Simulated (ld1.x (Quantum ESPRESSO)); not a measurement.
# How the radius of the local potential shapes a PAW potential for Ac, part 2 of 2

Aim: generate and test one potential in full, then change the radius of the local potential and see what happens to hardness, ghosts and transferability.

ld1.x (Quantum ESPRESSO) 7.5; first potential PBEsol, scalar-relativistic. Earlier steps stand in the parts before.

**6. Changed: radius of the local potential (bohr) = 1.84**

The input, Ac.in:

```
 &input
   title='Ac', zed=89., rel=1, dft='PBESOL', iswitch=3,
   config='[Rn] 5f0 6d1 7s1.75 7p0.25',
   nld=4, rlderiv=4.95, eminld=-5.0, emaxld=5.0, deld=0.02
 /
 &inputp
   pseudotype=3, lpaw=.true., tm=.true., lloc=-1, rcloc=1.84,
   nlcc=.true., new_core_ps=.true.,
   which_augfun='BESSEL', rmatch_augfun=1.95,
   file_pseudopw='Ac.UPF', file_wfcaegen='ae.wfc', file_wfcncgen='nc.wfc', file_beta='beta', file_chi='chi', file_wfcusgen='us.wfc'
 /
8
6S  1  0   2.00   0.00  2.50  2.65  0.0
7S  2  0   1.75   0.00  2.50  2.65  0.0
6P  2  1   6.00   0.00  2.55  3.20  0.0
7P  3  1   0.25   0.00  2.55  3.20  0.0
6D  3  2   1.00   0.00  3.55  4.55  0.0
6D  3  2   0.00   3.10  3.55  4.55  0.0
5F  4  3   0.00   0.00  1.85  2.05  0.0
5F  4  3   0.00   0.40  1.85  2.05  0.0
 &test
   configts(1)='5f0 6s2 6p6 6d1 7s1.75 7p0.25'
 /
```

Launch:

```sh
$ ld1.x < Ac.in > Ac.out
```

What the program wrote to Ac.out (without the banner and most projector matrices):

```text
     Program LD1 v.7.5
     [... all-electron run as in step 2 ...]


     --------------------- Generating PAW atomic setup --------------------

      Generating local potential from pseudized AE potential:
      Matching radius rcloc =   1.8400

      Local pseudo, rcloc= 1.843 Estimated cut-off energy=     7.32 Ry

      Computing core charge for nlcc:

       r > 1.30 : true rho core
      Core charge pseudized with two Bessel functions
      Integrated core pseudo-charge :  24.30
      Wfc-us  6S rcutus= 2.681  Estimated cut-off energy=     7.87 Ry
      Wfc-us  7S rcutus= 2.681  Estimated cut-off energy=    15.89 Ry
      Wfc-us  6P rcutus= 3.194  Estimated cut-off energy=     8.48 Ry
      Wfc-us  7P rcutus= 3.194  Estimated cut-off energy=    15.72 Ry
      Wfc-us  6D rcutus= 4.533  Estimated cut-off energy=     5.69 Ry
      Wfc-us  6D rcutus= 4.533  Estimated cut-off energy=     9.77 Ry
      Wfc-us  5F rcutus= 2.037  Estimated cut-off energy=    37.67 Ry
      Wfc-us  5F rcutus= 2.037  Estimated cut-off energy=    40.04 Ry

     Required augmentation: BESSEL   radius:    1.950000
     Suggested rho cutoff for augmentation:  40.17 Ry

     Estimated PAW energy = -924.594960 Ryd

     The PAW screened D coefficients
     9.72509     6.02849     0.00000     0.00000     0.00000     0.00000
     0.00000     0.00000
     6.02849     3.54523     0.00000     0.00000     0.00000     0.00000
     0.00000     0.00000
     0.00000     0.00000     1.18295     1.47599     0.00000     0.00000
     0.00000     0.00000
     0.00000     0.00000     1.47599     1.06347     0.00000     0.00000
     0.00000     0.00000
     0.00000     0.00000     0.00000     0.00000     0.00788     0.08501
     0.00000     0.00000
     0.00000     0.00000     0.00000     0.00000     0.08501     0.41488
     0.00000     0.00000
     0.00000     0.00000     0.00000     0.00000     0.00000     0.00000
    -0.56162    -0.35434
     0.00000     0.00000     0.00000     0.00000     0.00000     0.00000
    -0.35434    -0.21842

     The PAW descreened D coefficients (US)
     2.61679     0.70624     0.00000     0.00000     0.00000     0.00000
     0.00000     0.00000
     0.70624     0.05181     0.00000     0.00000     0.00000     0.00000
     0.00000     0.00000
     0.00000     0.00000     2.50453    -0.82093     0.00000     0.00000
     0.00000     0.00000
     0.00000     0.00000    -0.82093    -1.15594     0.00000     0.00000
     0.00000     0.00000
     0.00000     0.00000     0.00000     0.00000     2.84217     1.65273
     0.00000     0.00000
     0.00000     0.00000     0.00000     0.00000     1.65273     1.42687
     0.00000     0.00000
     0.00000     0.00000     0.00000     0.00000     0.00000     0.00000
     2.18625     1.59992
     0.00000     0.00000     0.00000     0.00000     0.00000     0.00000
     1.59992     1.17122

     ------------------- End of pseudopotential generation -------------------

     [... all-electron run as in step 2 ...]


     Computing logarithmic derivative in   4.97852
     Computing logarithmic derivative in   4.97852
     Computing the partial wave expansion
     R is outside the sphere for l=    0 j= 0.00
     R is outside the sphere for l=    0 j= 0.00
     R is outside the sphere for l=    1 j= 0.00
     R is outside the sphere for l=    1 j= 0.00
     R is outside the sphere for l=    2 j= 0.00
     R is outside the sphere for l=    2 j= 0.00
     R is outside the sphere for l=    3 j= 0.00
     R is outside the sphere for l=    3 j= 0.00

     ---------------------- Testing the pseudopotential ----------------------

     Ac
     scalar relativistic calculation

     atomic number is 89.00   valence charge is 11.00
     dft = SLA  PW   PSX  PSC   lsd =0 sic =0 latt =0  beta=0.20 tr2=1.0E-14
     mesh =1289 r(mesh) = 100.62127 xmin = -7.00 dx = 0.01250

     n l     nl             e AE (Ry)        e PS (Ry)    De AE-PS (Ry)
     4 3     5F   1( 0.00)       -0.02255       -0.02243       -0.00012
     1 0     6S   1( 2.00)       -3.01266       -3.01254       -0.00012
     2 1     6P   1( 6.00)       -1.50474       -1.50472       -0.00002
     3 2     6D   1( 1.00)       -0.18513       -0.18522        0.00009
     2 0     7S   1( 1.75)       -0.30695       -0.30689       -0.00006
     3 1     7P   1( 0.25)       -0.09793       -0.09795        0.00001

     eps = 2.9E-15  iter = 18

     Etot =  -51394.836472 Ry,  -25697.418236 Ha, -699262.373143 eV
     Etotps =  -924.594958 Ry,    -462.297479 Ha,  -12579.755257 eV

     Ekin =     122.514778 Ry,      61.257389 Ha,    1666.898475 eV
     Encl =    -216.067430 Ry,    -108.033715 Ha,   -2939.747150 eV
     Ehrt =      45.731837 Ry,      22.865919 Ha,     622.213342 eV
     Ecxc =    -876.774143 Ry,    -438.387071 Ha,  -11929.119924 eV
     (Ecc =     -59.508674 Ry,     -29.754337 Ha,    -809.656762 eV)

     ---------------------- End of pseudopotential test ----------------------
```

It took 2.5 s on 1 thread, shared host. This counts the later configuration tests of the new file too.

The new file went through the configuration test as well (its log is not shown).

5 tests gave no usable energy difference (5f0 6s2 6p6 6d1 7s0 7p0; 5f0 6s1 6p6 6d1 7s2 7p0; 5f0 6s2 6p6 6d1 7s0 7p1; 5f0 6s2 6p5 6d1 7s2 7p0; others); the test run stopped with "negative rho".

Excitation and ionisation energies from 5f0 6s2 6p6 6d1 7s1.75 7p0.25, with the error of the potential.

```csv
valence configuration,charge,ΔE all-electron (eV),error AE − PS (meV)
5f0 6s2 6p6 6d1 7s2 7p0,0,-0.706,-5.9
5f0 6s2 6p6 6d1 7s1 7p0,+1,5.591,-33
```

With this change the largest error in the tests that it solved is -33 meV (5f0 6s2 6p6 6d1 7s1 7p0), a bound ghost appears (s), the overlap operator is still not positive definite and the phase difference near zero goes from 0.17 to 0.24 rad.

**7. Changed: radius of the local potential (bohr) = 5.28**

Edit Ac.in of step 6 so:

```diff
@@ -3,6 +3,6 @@
    config='[Rn] 5f0 6d1 7s1.75 7p0.25',
-   nld=4, rlderiv=4.95, eminld=-5.0, emaxld=5.0, deld=0.02
+   nld=4, rlderiv=5.70, eminld=-5.0, emaxld=5.0, deld=0.02
  /
  &inputp
-   pseudotype=3, lpaw=.true., tm=.true., lloc=-1, rcloc=1.84,
+   pseudotype=3, lpaw=.true., tm=.true., lloc=-1, rcloc=5.28,
    nlcc=.true., new_core_ps=.true.,
```

Launch:

```sh
$ ld1.x < Ac.in > Ac.out
```

The output, Ac.out (without the banner and most projector matrices):

```text
     Program LD1 v.7.5
     [... all-electron run as in step 2 ...]


     --------------------- Generating PAW atomic setup --------------------

      Generating local potential from pseudized AE potential:
      Matching radius rcloc =   5.2800

      Local pseudo, rcloc= 5.266 Estimated cut-off energy=     2.31 Ry

      Computing core charge for nlcc:

       r > 1.30 : true rho core
      Core charge pseudized with two Bessel functions
      Integrated core pseudo-charge :  24.30
      Wfc-us  6S rcutus= 2.681  Estimated cut-off energy=     7.87 Ry
      Wfc-us  7S rcutus= 2.681  Estimated cut-off energy=    15.89 Ry
      Wfc-us  6P rcutus= 3.194  Estimated cut-off energy=     8.48 Ry
      Wfc-us  7P rcutus= 3.194  Estimated cut-off energy=    15.72 Ry
      Wfc-us  6D rcutus= 4.533  Estimated cut-off energy=     5.69 Ry
      Wfc-us  6D rcutus= 4.533  Estimated cut-off energy=     9.77 Ry
      Wfc-us  5F rcutus= 2.037  Estimated cut-off energy=    37.67 Ry
      Wfc-us  5F rcutus= 2.037  Estimated cut-off energy=    40.04 Ry

     Required augmentation: BESSEL   radius:    1.950000
     Suggested rho cutoff for augmentation:  40.17 Ry

     Estimated PAW energy = -924.594960 Ryd

     The PAW screened D coefficients
    -9.37128    -3.48896     0.00000     0.00000     0.00000     0.00000
     0.00000     0.00000
    -3.48896    -2.61437     0.00000     0.00000     0.00000     0.00000
     0.00000     0.00000
     0.00000     0.00000    -4.25429    -1.79632     0.00000     0.00000
     0.00000     0.00000
     0.00000     0.00000    -1.79632    -1.51665     0.00000     0.00000
     0.00000     0.00000
     0.00000     0.00000     0.00000     0.00000    -0.79635     0.20217
     0.00000     0.00000
     0.00000     0.00000     0.00000     0.00000     0.20217     0.21341
     0.00000     0.00000
     0.00000     0.00000     0.00000     0.00000     0.00000     0.00000
    -4.58286    -2.56268
     0.00000     0.00000     0.00000     0.00000     0.00000     0.00000
    -2.56268    -1.64814

     The PAW descreened D coefficients (US)
    -6.69533    -1.79169     0.00000     0.00000     0.00000     0.00000
     0.00000     0.00000
    -1.79169    -1.57578     0.00000     0.00000     0.00000     0.00000
     0.00000     0.00000
     0.00000     0.00000    -4.13637    -1.04672     0.00000     0.00000
     0.00000     0.00000
     0.00000     0.00000    -1.04672    -0.83826     0.00000     0.00000
     0.00000     0.00000
     0.00000     0.00000     0.00000     0.00000    -1.14495    -0.07899
     0.00000     0.00000
     0.00000     0.00000     0.00000     0.00000    -0.07899     0.01452
     0.00000     0.00000
     0.00000     0.00000     0.00000     0.00000     0.00000     0.00000
    -4.89229    -2.79526
     0.00000     0.00000     0.00000     0.00000     0.00000     0.00000
    -2.79526    -1.81975

     ------------------- End of pseudopotential generation -------------------

     [... all-electron run as in step 2 ...]


     Computing logarithmic derivative in   5.71237

       Warning: n=1, l=0 expected 0 nodes, found 1
       Setting wfc to zero for this iteration
       (This warning will only be printed once per wavefunction)

     Computing logarithmic derivative in   5.71237
     Computing the partial wave expansion
     R is outside the sphere for l=    0 j= 0.00
     R is outside the sphere for l=    0 j= 0.00
     R is outside the sphere for l=    1 j= 0.00
     R is outside the sphere for l=    1 j= 0.00
     R is outside the sphere for l=    2 j= 0.00
     R is outside the sphere for l=    2 j= 0.00
     R is outside the sphere for l=    3 j= 0.00
     R is outside the sphere for l=    3 j= 0.00

     ---------------------- Testing the pseudopotential ----------------------

     Ac
     scalar relativistic calculation

     atomic number is 89.00   valence charge is 11.00
     dft = SLA  PW   PSX  PSC   lsd =0 sic =0 latt =0  beta=0.20 tr2=1.0E-14
     mesh =1289 r(mesh) = 100.62127 xmin = -7.00 dx = 0.01250

     n l     nl             e AE (Ry)        e PS (Ry)    De AE-PS (Ry)
     4 3     5F   1( 0.00)       -0.02255       -0.02253       -0.00002
     1 0     6S   1( 2.00)       -3.01266       -3.01264       -0.00002
     2 1     6P   1( 6.00)       -1.50474       -1.50472       -0.00001
     3 2     6D   1( 1.00)       -0.18513       -0.18513       -0.00000
     2 0     7S   1( 1.75)       -0.30695       -0.30694       -0.00000
     3 1     7P   1( 0.25)       -0.09793       -0.09793       -0.00000

     eps = 7.3E-15  iter =  6

     Etot =  -51394.836472 Ry,  -25697.418236 Ha, -699262.373143 eV
     Etotps =  -924.594960 Ry,    -462.297480 Ha,  -12579.755291 eV

     Ekin =     122.486812 Ry,      61.243406 Ha,    1666.517981 eV
     Encl =    -216.041084 Ry,    -108.020542 Ha,   -2939.388696 eV
     Ehrt =      45.731626 Ry,      22.865813 Ha,     622.210473 eV
     Ecxc =    -876.772315 Ry,    -438.386157 Ha,  -11929.095050 eV
     (Ecc =     -59.508674 Ry,     -29.754337 Ha,    -809.656762 eV)

     ---------------------- End of pseudopotential test ----------------------
```

Run time: 1.8 s. Hardware: 1 thread, shared host. This counts the later configuration tests of the new file too.

The new file went through the configuration test as well (its log is not shown).

7 tests gave no usable energy difference (5f0 6s2 6p6 6d1 7s2 7p0; 5f0 6s2 6p6 6d1 7s1 7p0; 5f0 6s2 6p6 6d1 7s0 7p0; 5f0 6s1 6p6 6d1 7s2 7p0; others); the test run stopped with "negative rho".

With this change the loose cutoff is 12 Ry, there is no bound ghost, the overlap operator is now positive definite and the phase difference near zero goes from 0.17 to 0.57 rad.

**8. Results**

The summary covers parts 1 to 2.

Cutoffs, loose and tight: the cutoffs (Ry, on a coarse ladder) from which the occupation-weighted sum of valence levels, in a spherical-Bessel basis at the reference potential, stays within 10 and 1 mRy of its value at 400 Ry; empty and scattering waves don't count. Test errors are all-electron less pseudo. The phase difference is the largest within 1 Ry of zero, over the channels with partial waves. A dash means not determined. 7 further runs were made in the same way; their inputs and logs are not shown.

```csv
radius of the local potential (bohr),outcome,"cutoff, loose","cutoff, tight",bound ghosts,largest test error (meV),phase difference near zero (rad),lowest overlap eigenvalue (Bessel basis)
1.84,"generated, overlap not positive",–,–,s (p not tested),-33 (5 tests unsolved),0.244,-0.188
2.36,"generated, overlap not positive",–,–,not determined,+13 (2 tests unsolved),0.015,-0.082
2.62,"generated, overlap not positive",–,–,not determined,-16 (2 tests unsolved),0.084,-0.073
2.85 (first),"generated, overlap not positive",–,–,not determined,-5.8 (4 tests unsolved),0.175,-0.095
3.02,"generated, overlap not positive",–,–,not determined,-9.8 (4 tests unsolved),0.294,-0.228
3.42,generated,10 Ry,15 Ry,none,+152 (1 test unsolved),0.629,0.097
4.02,generated,10 Ry,15 Ry,none,-46 (4 tests unsolved),0.978,0.093
4.36,generated,12 Ry,15 Ry,none,+0.2 (6 tests unsolved),0.735,0.059
4.78,generated,12 Ry,15 Ry,none,none usable,0.609,0.089
5.28,generated,12 Ry,15 Ry,none,none usable,0.569,0.128
```

As the radius of the local potential grows from 3.42 to 5.28, the loose cutoff rises from 10 Ry to 12 Ry. The overlap operator is not positive at 1.84, 2.36, 2.62, 2.85, 3.02. Bound ghosts show at 1.84.

The first potential by itself. The overlap operator is not positive definite in p, so a plane-wave run would break down once the basis is large enough. The worst unpolarised test, 5f0 6s2 6p6 6d1 7s0 7p0, is off by 5.8 meV on 16.8 eV; by total energies transferability rates as good where solved. Freezing the core accounts for most of it. The test run broke off, so later configurations gave nothing; the verdict rests on few tests.
